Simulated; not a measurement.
# At⁴⁺ in [Hg] 6p0.75 6d0.25: an all-electron calculation

What are the levels of the astatine ion At4+, how large are its shells, and how does its energy divide?

Method: scalar-relativistic Kohn-Sham, PBE, spin-polarised, spherical densities, point nucleus; open shells are filled with parallel spins first. Code: a radial shooting solver on a logarithmic mesh, Libxc functionals.

## (1) Starting point

```
element       : astatine (Z = 85)
charge        : +4
electrons     : 81
configuration : [Hg] 6p0.75 6d0.25
```

In the logs a row gives level, spin channel, occupation and eigenvalue; Etot, Ekin, Encl (electron-nucleus), Eh (Hartree) and Exc are energies, all in hartree; err is the last residual, it the number of iterations.

## (2) The calculation

Settings of this run:

```text
Z 85
configuration [Hg] 6p0.75 6d0.25
relativity scalar-relativistic
functional pbe,pbe
spin polarised
nucleus point
c 137.035999084
```

Command:

```
python run_ks.py task.json out
```

All runs below come from this command, one after another.

Standard output:

```text
1s      1   1.0000       -3527.51360763
2s      1   1.0000        -640.79415172
2p      1   3.0000        -545.02452699
3s      1   1.0000        -157.54698230
3p      1   3.0000        -130.38715400
3d      1   5.0000        -104.00918571
4s      1   1.0000         -38.31978524
4p      1   3.0000         -29.42822615
4d      1   5.0000         -19.54472623
4f      1   7.0000          -8.73265083
5s      1   1.0000          -8.43010823
5p      1   3.0000          -5.86562005
5d      1   5.0000          -3.01541303
6s      1   1.0000          -2.15878158
6p      1   0.7500          -1.57667986
6d      1   0.2500          -0.96244062
1s      2   1.0000       -3527.51284729
2s      2   1.0000        -640.79371661
2p      2   3.0000        -545.02386715
3s      2   1.0000        -157.54647661
3p      2   3.0000        -130.38658085
3d      2   5.0000        -104.00861362
4s      2   1.0000         -38.31889989
4p      2   3.0000         -29.42729831
4d      2   5.0000         -19.54367324
4f      2   7.0000          -8.73146324
5s      2   1.0000          -8.42727901
5p      2   3.0000          -5.86255068
5d      2   5.0000          -3.00858390
6s      2   1.0000          -2.12910133
6p      2   0.0000          -1.54160050
6d      2   0.0000          -0.92655341
Etot -22864.330468457134
Ekin 26140.707474824034
Encl -57183.195620044586
Eh 8587.959614539599
Exc -409.80193777618183
err 1.582664525814652e-08
it 14
```

It took 0.44 s on 1 thread of Arm Neoverse N1, shared host; peak memory 0.24 GiB.

Residual by iteration: 2.6e+01, 1.2e+01, 1.1e+00, 1.1e+00, 3.4e-02, 1.2e-02, 7.0e-03, 1.6e-03, 4.4e-05, 2.4e-05, 4.9e-06, 1.8e-06, 1.6e-08, 1.6e-08.

## (3) Radial structure

Radial moments (bohr):

| level | occupation | energy (eV) | <r> | outermost maximum (interpolated) | 90 % within | nodes |
| --- | --- | --- | --- | --- | --- | --- |
| 1s up | 1 | -95989 | 0.01528 | 0.00929 | 0.0281 | 0 |
| 1s down | 1 | -95989 | 0.01528 | 0.00929 | 0.0281 | 0 |
| 2s up | 1 | -17436.9 | 0.06427 | 0.0543 | 0.100 | 1 |
| 2s down | 1 | -17436.9 | 0.06427 | 0.0543 | 0.100 | 1 |
| 2p up | 3 | -14830.9 | 0.05883 | 0.0456 | 0.0961 | 0 |
| 2p down | 3 | -14830.9 | 0.05883 | 0.0456 | 0.0961 | 0 |
| 3s up | 1 | -4287.1 | 0.1658 | 0.153 | 0.243 | 2 |
| 3s down | 1 | -4287.1 | 0.1658 | 0.153 | 0.243 | 2 |
| 3p up | 3 | -3548.0 | 0.1685 | 0.154 | 0.252 | 1 |
| 3p down | 3 | -3548.0 | 0.1685 | 0.154 | 0.252 | 1 |
| 3d up | 5 | -2830.2 | 0.1528 | 0.126 | 0.237 | 0 |
| 3d down | 5 | -2830.2 | 0.1528 | 0.126 | 0.237 | 0 |
| 4s up | 1 | -1042.7 | 0.3632 | 0.343 | 0.520 | 3 |
| 4s down | 1 | -1042.7 | 0.3632 | 0.343 | 0.520 | 3 |
| 4p up | 3 | -800.78 | 0.3884 | 0.364 | 0.562 | 2 |
| 4p down | 3 | -800.76 | 0.3884 | 0.364 | 0.562 | 2 |
| 4d up | 5 | -531.84 | 0.4063 | 0.368 | 0.603 | 1 |
| 4d down | 5 | -531.81 | 0.4063 | 0.368 | 0.603 | 1 |
| 4f up | 7 | -237.63 | 0.4176 | 0.328 | 0.657 | 0 |
| 4f down | 7 | -237.60 | 0.4176 | 0.328 | 0.657 | 0 |
| 5s up | 1 | -229.39 | 0.7881 | 0.736 | 1.12 | 4 |
| 5s down | 1 | -229.32 | 0.7880 | 0.736 | 1.12 | 4 |
| 5p up | 3 | -159.61 | 0.8937 | 0.819 | 1.28 | 3 |
| 5p down | 3 | -159.53 | 0.8934 | 0.819 | 1.28 | 3 |
| 5d up | 5 | -82.054 | 1.109 | 0.963 | 1.64 | 2 |
| 5d down | 5 | -81.868 | 1.106 | 0.963 | 1.63 | 2 |
| 6s up | 1 | -58.743 | 1.810 | 1.66 | 2.56 | 5 |
| 6s down | 1 | -57.936 | 1.803 | 1.65 | 2.56 | 5 |
| 6p up | 0.75 | -42.904 | 2.169 | 1.98 | 3.09 | 4 |
| 6p down | 0 | -41.949 | 2.166 | 1.97 | 3.08 | 4 |
| 6d up | 0.25 | -26.189 | 2.960 | 2.69 | 4.24 | 3 |
| 6d down | 0 | -25.213 | 2.949 | 2.69 | 4.21 | 3 |

The radial density on a logarithmic grid:

| r (bohr) | 4πr²ρ (e/bohr) |
| --- | --- |
| 0.000686 | 8.695 |
| 0.00109 | 16.78 |
| 0.00172 | 30.73 |
| 0.00274 | 53.33 |
| 0.00432 | 82.94 |
| 0.00687 | 111.2 |
| 0.0109 | 119.4 |
| 0.0172 | 107.4 |
| 0.0274 | 120.3 |
| 0.0433 | 161.2 |
| 0.0688 | 137.9 |
| 0.109 | 143.3 |
| 0.173 | 125.6 |
| 0.275 | 95.92 |
| 0.433 | 80.69 |
| 0.689 | 31.72 |
| 1.09 | 18.95 |
| 1.73 | 4.876 |
| 2.73 | 0.7919 |
| 4.34 | 0.04703 |

Electron localisation function: r (bohr), ELF and a bar.

```
 0.000589  1.00 ##############################
 0.000937  1.00 ##############################
  0.00148  1.00 ##############################
  0.00235  1.00 ##############################
  0.00371  1.00 ##############################
  0.00590  0.99 ##############################
  0.00931  0.94 ############################
   0.0148  0.60 ##################
   0.0236  0.34 ##########
   0.0372  0.67 ####################
   0.0591  0.63 ###################
   0.0932  0.38 ############
    0.148  0.71 #####################
    0.234  0.30 #########
    0.372  0.72 ######################
    0.592  0.32 #########
    0.934  0.67 ####################
     1.48  0.41 ############
     2.34  0.34 ##########
     3.73  0.03 #
```

Radial Coulomb (F) and exchange (G) integrals, eV:

| integral | shells | value |
| --- | --- | --- |
| F0 | 6d, 6d | 8.262 |
| F2 | 6d, 6d | 4.525 |
| F4 | 6d, 6d | 3.094 |
| F0 | 6d, 6p | 9.317 |
| F2 | 6d, 6p | 4.597 |
| G1 | 6d, 6p | 4.868 |
| G3 | 6d, 6p | 3.127 |
| F0 | 6d, 6s | 9.720 |
| G2 | 6d, 6s | 2.436 |
| F0 | 6d, 5d | 10.411 |

X-ray form factor f at sin θ/λ (1/Å): 0.05: 80.26, 0.15: 75.15, 0.25: 67.79, 0.4: 57.02, 0.6: 45.89, 1: 31.84, 1.5: 21.20.

## (4) Summary of results

```
                        quantity                   value
                    total energy     -22864.3305 hartree
exchange-correlation share of it                  1.79 %
                            −T/E                  1.1433
          highest occupied level       6d up, -26.189 eV
    most extended occupied level  6d up, <r> = 2.96 bohr
 radius at density 0.001 e/bohr³               3.61 bohr
    maxima of the radial density                       4
```

6 principal shells are occupied and 4 maxima appear in the radial density; where shells overlap, one shows as a shoulder or not at all. Relativity lifts −T/E to 1.143. This is not the tabulated ground configuration, so its levels and sizes aren't those of the ground state, and no measured value stands beside it.
